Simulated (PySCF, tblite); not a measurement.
# C41H54O9: electronic excitations, NMR shifts

Aim: compute the electronic excitations, NMR shifts of C41H54O9 (`CC[C@H](C[C@@H](C[C@@H](C)c1ccc(OC(=O)OC(C)(C)C)cc1)c1ccc(OC(=O)OC(C)(C)C)cc1)c1ccc(OC(=O)OC(C)(C)C)cc1`).

Computed with tblite 0.8.0 and PySCF 2.14.0 and routines of our own; the level stands in each step. Atoms count from 0.

### 1 The system as given

104 atoms, charge 0, multiplicity 1; geometry from: force field, distance geometry or constructed start.

### 2 Geometry optimisation with GFN2-xTB

Job settings and geometry (Å):

```
{"job": {"kind": "relax", "xc": "GFN2-xTB", "basis": "xTB"}, "charge": 0, "multiplicity": 1}
C     -4.449800     1.469300     4.164900
C     -4.126700     2.173600     2.846600
C     -2.722800     1.796100     2.300100
C     -2.402300     2.685900     1.059200
C     -0.933800     2.585200     0.579100
C     -0.704200     3.404300    -0.724100
C     -1.359200     2.814000    -1.992400
C     -1.132100     3.746900    -3.185500
C     -0.864200     1.407800    -2.310400
C     -1.787400     0.346700    -2.361000
C     -1.357200    -0.954100    -2.630500
C     -0.006200    -1.192300    -2.858000
O      0.443300    -2.492500    -3.065500
C      0.314200    -2.909800    -4.386800
O     -0.148200    -2.257800    -5.314500
O      0.796700    -4.175200    -4.454800
C      0.813700    -4.883000    -5.723600
C      1.696300    -4.177400    -6.757000
C     -0.608300    -5.114500    -6.247800
C      1.447500    -6.247100    -5.398000
C      0.926700    -0.155600    -2.798700
C      0.493500     1.141400    -2.535000
C      0.073100     3.045300     1.639900
C      1.108900     2.171500     2.006700
C      2.051400     2.565300     2.966400
C      1.950200     3.828000     3.537000
O      2.868800     4.199600     4.522800
C      3.952600     4.902300     4.029500
O      4.157400     5.206300     2.860600
O      4.760000     5.198000     5.083900
C      5.993400     5.937600     4.884200
C      6.968700     5.164900     3.997100
C      6.596000     6.061900     6.289400
C      5.717400     7.343800     4.349100
C      0.929600     4.703900     3.186500
C     -0.006500     4.312400     2.228400
C     -2.612600     0.316400     1.963800
C     -3.496400    -0.312600     1.076300
C     -3.367300    -1.678400     0.781900
C     -2.335600    -2.400700     1.355100
O     -2.144800    -3.785900     1.146400
C     -2.336200    -4.354300    -0.106900
O     -2.680900    -3.766100    -1.131500
O     -2.076800    -5.676800    -0.005500
C     -2.192900    -6.543800    -1.155100
C     -1.206600    -6.139600    -2.263800
C     -1.794500    -7.936700    -0.637900
C     -3.631700    -6.601900    -1.671000
C     -1.449000    -1.801600     2.251200
C     -1.588900    -0.446600     2.557000
H     -5.414600     1.825100     4.554800
H     -3.682900     1.675000     4.922300
H     -4.536300     0.387400     4.037800
H     -4.913700     1.953100     2.118500
H     -4.156600     3.252200     3.034900
H     -2.009900     2.041100     3.094200
H     -2.629400     3.721100     1.301900
H     -3.074900     2.415300     0.246300
H     -0.721800     1.533400     0.358600
H      0.378300     3.510700    -0.896700
H     -1.079300     4.428100    -0.572600
H     -2.439600     2.776000    -1.829400
H     -1.607000     3.343100    -4.089200
H     -0.071000     3.888800    -3.401700
H     -1.564000     4.734400    -2.991400
H     -2.847900     0.523400    -2.182600
H     -2.069300    -1.765300    -2.652600
H      1.848900    -4.795000    -7.641200
H      1.256700    -3.232400    -7.092200
H      2.675300    -3.939100    -6.323100
H     -0.608600    -5.791500    -7.112500
H     -1.246500    -5.555200    -5.469900
H     -1.084300    -4.183800    -6.556300
H      1.514400    -6.880900    -6.286700
H      0.866100    -6.777800    -4.643100
H      2.458800    -6.123700    -4.986000
H      1.981600    -0.360900    -2.958300
H      1.230500     1.942000    -2.490300
H      1.198400     1.187000     1.549200
H      2.844900     1.879000     3.257700
H      6.622400     5.101800     2.960900
H      7.081500     4.130300     4.352600
H      7.958800     5.638400     3.989400
H      7.541300     6.608400     6.277600
H      6.766500     5.077900     6.729200
H      5.904600     6.585200     6.970700
H      6.623700     7.957300     4.355000
H      4.943200     7.850600     4.943100
H      5.346300     7.327600     3.316700
H      0.857600     5.681900     3.651200
H     -0.791200     5.011400     1.955100
H     -4.298700     0.243100     0.605900
H     -4.086000    -2.134500     0.107200
H     -0.191100    -6.013700    -1.855800
H     -1.167200    -6.891900    -3.054100
H     -1.479800    -5.190700    -2.726100
H     -1.846300    -8.694400    -1.427200
H     -0.780800    -7.925200    -0.228300
H     -2.458000    -8.248900     0.181400
H     -3.943700    -5.658400    -2.116000
H     -3.743400    -7.383900    -2.440800
H     -4.331500    -6.814800    -0.849500
H     -0.657700    -2.384600     2.715500
H     -0.895600     0.014700     3.254300
```

Run with:

```sh
> OMP_NUM_THREADS=4 python large_run.py task.json out
```

This one command runs all jobs of the session in turn.

Log:

```text
step      E/eV     max force
  0   -4138.51322    2.736
  1   -4138.89003    2.249
  2   -4138.98786    1.180
  3   -4139.04359    0.371
  4   -4139.08795    0.343
  5   -4139.11148    0.313
  6   -4139.12595    0.298
  7   -4139.13786    0.406
  8   -4139.14996    0.216
  9   -4139.16438    0.224
 10   -4139.17722    0.170
 11   -4139.18871    0.144
 12   -4139.19722    0.127
 13   -4139.20400    0.136
 14   -4139.21090    0.211
 15   -4139.21864    0.263
 16   -4139.22658    0.138
 17   -4139.23303    0.094
 18   -4139.23615    0.086
 19   -4139.23907    0.083
 20   -4139.24140    0.078
 21   -4139.24395    0.085
 22   -4139.24717    0.086
 23   -4139.25103    0.117
 24   -4139.25435    0.096
 25   -4139.25656    0.053
 26   -4139.25818    0.067
 27   -4139.25984    0.075
 28   -4139.26162    0.054
 29   -4139.26327    0.058
 30   -4139.26464    0.054
 31   -4139.26582    0.050
 32   -4139.26701    0.056
 33   -4139.26827    0.055
 34   -4139.26965    0.059
 35   -4139.27107    0.063
 36   -4139.27239    0.051
 37   -4139.27349    0.041
 38   -4139.27443    0.040
 39   -4139.27538    0.044
 40   -4139.27645    0.044
 41   -4139.27762    0.045
 42   -4139.27878    0.047
 43   -4139.27983    0.049
 44   -4139.28078    0.051
 45   -4139.28167    0.040
 46   -4139.28257    0.040
 47   -4139.28351    0.044
 48   -4139.28447    0.051
 49   -4139.28548    0.045
 50   -4139.28666    0.053
 51   -4139.28808    0.055
 52   -4139.28960    0.050
 53   -4139.29089    0.043
 54   -4139.29183    0.040
 55   -4139.29260    0.042
 56   -4139.29334    0.039
 57   -4139.29405    0.035
 58   -4139.29472    0.031
 59   -4139.29540    0.035
 60   -4139.29619    0.040
 61   -4139.29703    0.041
 62   -4139.29777    0.033
 63   -4139.29841    0.033
 64   -4139.29903    0.038
 65   -4139.29972    0.034
 66   -4139.30037    0.034
 67   -4139.30091    0.024
 68   -4139.30140    0.033
 69   -4139.30194    0.034
 70   -4139.30251    0.034
 71   -4139.30299    0.028
 72   -4139.30336    0.025
 73   -4139.30367    0.025
 74   -4139.30396    0.022
 75   -4139.30421    0.020
 76   -4139.30443    0.018
```

Step by step:

| step | energy from step 0 (eV) | largest force (eV/Å) |
| --- | --- | --- |
| 0 | 0.0000 | 2.7357 |
| 1 | -0.3768 | 2.2487 |
| 2 | -0.4746 | 1.1806 |
| 3 | -0.5304 | 0.3709 |
| 4 | -0.5747 | 0.3435 |
| 5 | -0.5983 | 0.3127 |
| 6 | -0.6127 | 0.2981 |
| 7 | -0.6246 | 0.4060 |
| 8 | -0.6367 | 0.2159 |
| 13 | -0.6908 | 0.1355 |
| 19 | -0.7258 | 0.0831 |
| 25 | -0.7433 | 0.0528 |
| 31 | -0.7526 | 0.0503 |
| 37 | -0.7603 | 0.0413 |
| 42 | -0.7656 | 0.0465 |
| 48 | -0.7712 | 0.0507 |
| 54 | -0.7786 | 0.0394 |
| 60 | -0.7830 | 0.0400 |
| 66 | -0.7872 | 0.0337 |
| 72 | -0.7901 | 0.0248 |
| 73 | -0.7905 | 0.0251 |
| 74 | -0.7907 | 0.0219 |
| 75 | -0.7910 | 0.0203 |
| 76 | -0.7912 | 0.0181 |

Close pairs (by a distance rule), those that changed most:

| bond | before (Å) | after (Å) | change (Å) |
| --- | --- | --- | --- |
| O12–C13 | 1.392 | 1.340 | -0.052 |
| O40–C41 | 1.389 | 1.339 | -0.051 |
| O26–C27 | 1.383 | 1.342 | -0.040 |
| C27–O29 | 1.361 | 1.322 | -0.039 |
| C41–O42 | 1.231 | 1.199 | -0.031 |
| C13–O15 | 1.356 | 1.325 | -0.031 |
| C41–O43 | 1.352 | 1.323 | -0.029 |
| C27–O28 | 1.225 | 1.199 | -0.026 |

The final coordinates are the input of the step that follows.

### 3 Electronic excitations: TDA PBE0/def2-SVP

Job settings and geometry (Å):

```
{"job": {"kind": "uv", "basis": "def2-SVP", "grid": 1, "kgrid": 0, "vcut": 1.5, "nstates": 6, "ntriplets": 2, "tda": true, "delta": [], "pop": true, "xc": "PBE0"}, "charge": 0, "multiplicity": 1}
C     -4.328409     1.287591     4.126691
C     -4.071056     2.118279     2.875273
C     -2.682272     1.840398     2.283568
C     -2.409345     2.737054     1.068233
C     -0.972754     2.568084     0.560741
C     -0.711485     3.368472    -0.724987
C     -1.359973     2.748171    -1.969399
C     -1.095560     3.627441    -3.194351
C     -0.866600     1.342454    -2.211263
C     -1.752784     0.273341    -2.182303
C     -1.333585    -1.018955    -2.442979
C     -0.000729    -1.248038    -2.736127
O      0.448835    -2.548454    -3.007892
C      0.302357    -2.957399    -4.275416
O     -0.181141    -2.298612    -5.152621
O      0.790220    -4.186184    -4.363189
C      0.798600    -4.875749    -5.641378
C      1.643983    -4.102448    -6.653041
C     -0.629791    -5.065605    -6.149258
C      1.443645    -6.225895    -5.329716
C      0.906086    -0.200520    -2.756162
C      0.471266     1.083765    -2.487752
C      0.033967     2.980606     1.605282
C      1.037915     2.100198     1.988379
C      1.998988     2.469506     2.911652
C      1.958850     3.738369     3.465622
O      2.914171     4.103139     4.419991
C      3.921445     4.877560     3.987248
O      4.071755     5.226875     2.850421
O      4.682720     5.155181     5.031798
C      5.914688     5.907801     4.868930
C      6.873437     5.137400     3.962176
C      6.471792     6.001233     6.288960
C      5.623677     7.301114     4.313792
C      0.969059     4.634119     3.095418
C      0.015716     4.250747     2.170805
C     -2.526236     0.390229     1.902510
C     -3.364317    -0.208806     0.971229
C     -3.219324    -1.538013     0.615124
C     -2.204855    -2.287661     1.189051
O     -1.995933    -3.639702     0.950410
C     -2.305989    -4.225020    -0.213024
O     -2.737994    -3.678358    -1.189132
O     -2.038230    -5.511879    -0.065460
C     -2.184546    -6.434636    -1.175697
C     -1.235392    -6.044003    -2.306825
C     -1.786468    -7.782649    -0.575651
C     -3.633668    -6.471486    -1.660026
C     -1.356769    -1.706946     2.124225
C     -1.523833    -0.382721     2.476569
H     -5.321669     1.488398     4.522102
H     -3.596328     1.524306     4.895998
H     -4.254877     0.226367     3.900301
H     -4.840696     1.905515     2.131202
H     -4.138753     3.178688     3.128076
H     -1.936538     2.074582     3.051264
H     -2.588202     3.777776     1.343147
H     -3.106406     2.478910     0.271254
H     -0.815187     1.508392     0.333273
H      0.367666     3.425244    -0.879900
H     -1.080298     4.388351    -0.601640
H     -2.442876     2.704014    -1.816958
H     -1.546164     3.185085    -4.079523
H     -0.028770     3.736088    -3.370942
H     -1.521039     4.617373    -3.045489
H     -2.795969     0.450631    -1.966303
H     -2.028463    -1.843239    -2.418758
H      1.711829    -4.667102    -7.578684
H      1.194018    -3.135881    -6.861628
H      2.646713    -3.946743    -6.261030
H     -0.618506    -5.666838    -7.053980
H     -1.229961    -5.570716    -5.396454
H     -1.081955    -4.103114    -6.370648
H      1.494692    -6.828850    -6.231443
H      0.862409    -6.752985    -4.579088
H      2.448172    -6.078405    -4.943628
H      1.941104    -0.396782    -2.992082
H      1.187112     1.891595    -2.511590
H      1.072172     1.114378     1.547292
H      2.782942     1.786169     3.199342
H      6.464888     5.060079     2.958237
H      7.032108     4.135601     4.355692
H      7.828764     5.652274     3.915438
H      7.414496     6.539951     6.285413
H      6.630770     5.004984     6.691666
H      5.766048     6.520566     6.931152
H      6.545053     7.875505     4.274598
H      4.914124     7.818330     4.955896
H      5.207283     7.232314     3.312746
H      0.957636     5.624395     3.525424
H     -0.745199     4.960406     1.883773
H     -4.160321     0.360121     0.514386
H     -3.887324    -1.983043    -0.103654
H     -0.215921    -5.964057    -1.936535
H     -1.271867    -6.802869    -3.083917
H     -1.521411    -5.085956    -2.731805
H     -1.841510    -8.559702    -1.331812
H     -0.772664    -7.730297    -0.189407
H     -2.453314    -8.034777     0.244242
H     -3.919956    -5.512093    -2.081674
H     -3.738739    -7.236862    -2.424008
H     -4.300320    -6.706691    -0.833162
H     -0.580905    -2.308312     2.570800
H     -0.864852     0.061586     3.208735
```

With the program's defaults for keys left out, this is: TDA PBE0/def2-SVP, vertical, gas phase, core orbitals frozen in the response, virtual orbitals cut by energy.

Log:

```text
start: PBE on a coarse grid of 81451 points
cycle   1  E = -2265.9446341239  dE =  6.946e+00  |g| = 2.182e+00  |ddm| = 1.238e+01
cycle   2  E = -2263.1635033867  dE =  2.781e+00  |g| = 4.254e+00  |ddm| = 6.268e+00
cycle   3  E = -2266.6676158021  dE = -3.504e+00  |g| = 1.213e+00  |ddm| = 4.768e+00
cycle   4  E = -2266.9798546201  dE = -3.122e-01  |g| = 2.604e-01  |ddm| = 1.427e+00
cycle   5  E = -2266.9889251110  dE = -9.070e-03  |g| = 1.447e-01  |ddm| = 3.611e-01
cycle   6  E = -2266.9931835376  dE = -4.258e-03  |g| = 5.323e-02  |ddm| = 2.212e-01
cycle   7  E = -2266.9938970880  dE = -7.136e-04  |g| = 2.053e-02  |ddm| = 9.100e-02
cycle   8  E = -2266.9939961039  dE = -9.902e-05  |g| = 4.500e-03  |ddm| = 2.628e-02
final grid: 347712 points
cycle   9  E = -2267.7550575773  dE = -2.580e-02  |g| = 1.256e-01  |ddm| = 1.804e+00
cycle  10  E = -2267.7530321660  dE =  2.025e-03  |g| = 1.642e-01  |ddm| = 2.610e-01
cycle  11  E = -2267.7582955584  dE = -5.263e-03  |g| = 1.945e-02  |ddm| = 1.439e-01
cycle  12  E = -2267.7583590820  dE = -6.352e-05  |g| = 7.870e-03  |ddm| = 2.298e-02
cycle  13  E = -2267.7583698440  dE = -1.076e-05  |g| = 2.594e-03  |ddm| = 8.990e-03
cycle  14  E = -2267.7583690778  dE =  7.662e-07  |g| = 6.112e-04  |ddm| = 3.531e-03
cycle  15  E = -2267.7583750296  dE = -5.952e-06  |g| = 2.894e-04  |ddm| = 1.106e-03
cycle  16  E = -2267.7583693005  dE =  5.729e-06  |g| = 6.205e-05  |ddm| = 4.566e-04
converged SCF energy = -2267.7583693005

Static polarisability (au): isotropic 455.006, principal 373.675 420.056 571.286

Singlet excitations
state   eV       nm        f      main configurations
  1   5.3152    233.3   0.01068   H->L 0.46, H-1->L 0.10
  2   5.4541    227.3   0.00708   H-4->L+3 0.19, H-2->L 0.19, H->L+1 0.14
  3   5.4570    227.2   0.00672   H-1->L 0.21, H-3->L+5 0.19, H->L+4 0.10
  4   5.7763    214.6   0.00191   H-1->L 0.28, H->L 0.24, H-2->L 0.09
  5   5.8257    212.8   0.01256   H->L+1 0.54, H-1->L+1 0.11, H-1->L 0.10
  6   5.8593    211.6   0.02823   H->L+2 0.57, H-1->L+1 0.10, H->L+1 0.10

Triplet excitations (Tamm-Dancoff, eV): 4.0355 4.1107
```

It took 10 min on 4 threads of Intel Xeon Platinum 8259CL at 2.50GHz, shared host; peak memory 3.2 GiB.

Frontier orbitals and where they lie:

| orbital | eV | atoms |
| --- | --- | --- |
| HOMO−4 | -7.38 | C24 19 %, C35 18 %, C34 17 % |
| HOMO−3 | -7.12 | C10 19 %, C9 18 %, C21 17 % |
| HOMO−2 | -6.93 | C22 19 %, C25 18 %, C8 7 % |
| HOMO−1 | -6.79 | C8 12 %, C11 11 %, C36 10 % |
| HOMO | -6.64 | C36 14 %, C39 12 %, C11 8 % |
| LUMO | -0.35 | C48 17 %, C37 16 %, C38 9 % |
| LUMO+1 | -0.21 | C35 11 %, C24 10 %, C36 9 % |
| LUMO+2 | -0.11 | C39 13 %, C38 13 %, C49 12 % |
| LUMO+3 | -0.02 | C22 26 %, C25 25 %, C24 8 % |

With each of the 6 states as a Gaussian band of 0.4 eV half-width at 1/e, the curve within the window shown has maxima at 215 nm (ε 2,100) L/(mol cm). Beyond the last state computed it falls off for lack of states. The curve at chosen wavelengths:

| nm | ε (L/mol/cm) |
| --- | --- |
| 201 | 966 |
| 203 | 1210 |
| 206 | 1561 |
| 208 | 1760 |
| 211 | 1976 |
| 213 | 2056 |
| 216 | 2083 |
| 218 | 2049 |
| 221 | 1940 |
| 223 | 1841 |
| 225 | 1729 |
| 228 | 1546 |
| 230 | 1418 |
| 233 | 1224 |
| 235 | 1095 |
| 238 | 907 |
| 240 | 788 |
| 242 | 675 |
| 245 | 523 |
| 247 | 433 |
| 250 | 319 |
| 252 | 256 |
| 255 | 179 |
| 257 | 139 |
| 260 | 94 |
| 262 | 71 |

Ground-state properties from the same run:

| property | computed |
| --- | --- |
| dipole moment (D) | 1.07 |
| polarisability (Å³) | 67.42 |
| HOMO–LUMO gap (eV) | 6.29 |
| −ε(HOMO) (eV) | 6.64 |

(Part 1 of 2 ends here.)
